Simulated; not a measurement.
# BaWN3: the cost of one run

Method: DFT PBE, scalar-relativistic, plane waves, PAW.

### Step 1. The system as given

It takes space group P2_1/c (No. 14, monoclinic). The conventional cell has a = 7.645 Å, b = 5.757 Å, c = 10.278 Å, α = 90.00°, β = 131.24°, γ = 90.00°. Around Ba (site symmetry 1) lie 8 N at 2.85 to 3.08 Å. W (site symmetry 1) is surrounded by 4 N at 1.78 to 1.94 Å. Around N (site symmetry 1) lie 2 W at 1.93 to 1.94 Å. N (site symmetry 1) has 1 N at 1.36 Å and 1 W at 1.89 Å as nearest neighbours. Around N (site symmetry 1) lie 1 W at 1.78 Å.

As a file:

```
CELL_PARAMETERS angstrom
0.00000 5.75732 0.00000
-7.64488 0.00000 0.00000
0.86931 0.00000 7.72830
ATOMIC_POSITIONS crystal
Ba 0.26205 0.34080 0.63032
Ba 0.73795 0.65920 0.36968
Ba 0.76205 0.15920 0.86968
Ba 0.23795 0.84080 0.13032
W 0.23608 0.79631 0.63790
W 0.26392 0.29631 0.13790
W 0.73608 0.70369 0.86210
W 0.76392 0.20369 0.36210
N 0.44161 0.16837 0.29269
N 0.55839 0.83163 0.70731
N 0.93515 0.01174 0.42943
N 0.56485 0.51174 0.92943
N 0.94161 0.33163 0.20731
N 0.24707 0.14988 0.94368
N 0.43515 0.48826 0.07057
N 0.75293 0.85012 0.05632
N 0.25293 0.64988 0.44368
N 0.06485 0.98826 0.57057
N 0.74707 0.35012 0.55632
N 0.05839 0.66837 0.79269
```

The structure comes from the Materials Project (structure only).

### Step 2. The base run

input.yaml reads:

```yaml
crystal:
  lattice:
    - [0.0, 5.75731796, 0.0]
    - [-7.6448773376, 0.0, 0.0]
    - [0.8693111091, 0.0, 7.7283036223]
  atoms:
    - { symbol: Ba, position: [0.26204684, 0.34079514, 0.63031634] }
    - { symbol: Ba, position: [0.73795316, 0.65920486, 0.36968366] }
    - { symbol: Ba, position: [0.76204684, 0.15920486, 0.86968366] }
    - { symbol: Ba, position: [0.23795316, 0.84079514, 0.13031634] }
    - { symbol: W, position: [0.23607868, 0.79631063, 0.63790383] }
    - { symbol: W, position: [0.26392132, 0.29631063, 0.13790383] }
    - { symbol: W, position: [0.73607868, 0.70368937, 0.86209617] }
    - { symbol: W, position: [0.76392132, 0.20368937, 0.36209617] }
    - { symbol: "N", position: [0.44160628, 0.16837374, 0.29269112] }
    - { symbol: "N", position: [0.55839372, 0.83162626, 0.70730888] }
    - { symbol: "N", position: [0.9351526, 0.01174271, 0.42943233] }
    - { symbol: "N", position: [0.5648474, 0.51174271, 0.92943233] }
    - { symbol: "N", position: [0.94160628, 0.33162626, 0.20730888] }
    - { symbol: "N", position: [0.24707178, 0.14987621, 0.94368184] }
    - { symbol: "N", position: [0.4351526, 0.48825729, 0.07056767] }
    - { symbol: "N", position: [0.75292822, 0.85012379, 0.05631816] }
    - { symbol: "N", position: [0.25292822, 0.64987621, 0.44368184] }
    - { symbol: "N", position: [0.0648474, 0.98825729, 0.57056767] }
    - { symbol: "N", position: [0.74707178, 0.35012379, 0.55631816] }
    - { symbol: "N", position: [0.05839372, 0.66837374, 0.79269112] }
basis:
  ecutwfc: 420
  fft_grid_basis: typed
kpoints:
  mp_grid: { grid: [6, 4, 4] }
hamiltonian:
  xc: pbe
  pseudopotentials: { kind: paw }
scf:
  occupations: { method: gaussian, width: 0.05 }
output:
  forces: true
  stress: true
  eigenvalues: true
  bader: true
  write_density: true
  volumetric_format: npy
  elf: true
```

Run with:

```sh
$ dft run input.yaml --threads 4 --pin off --max-ram 8192MiB --backend cpu --events-out ev --progress --plain --runs-dir out
```

**Question.** How long does this run take on 4 threads of Arm Neoverse N1, shared host, and how much memory does it need?

About 2.6 min, with a peak of 1.6 GiB.
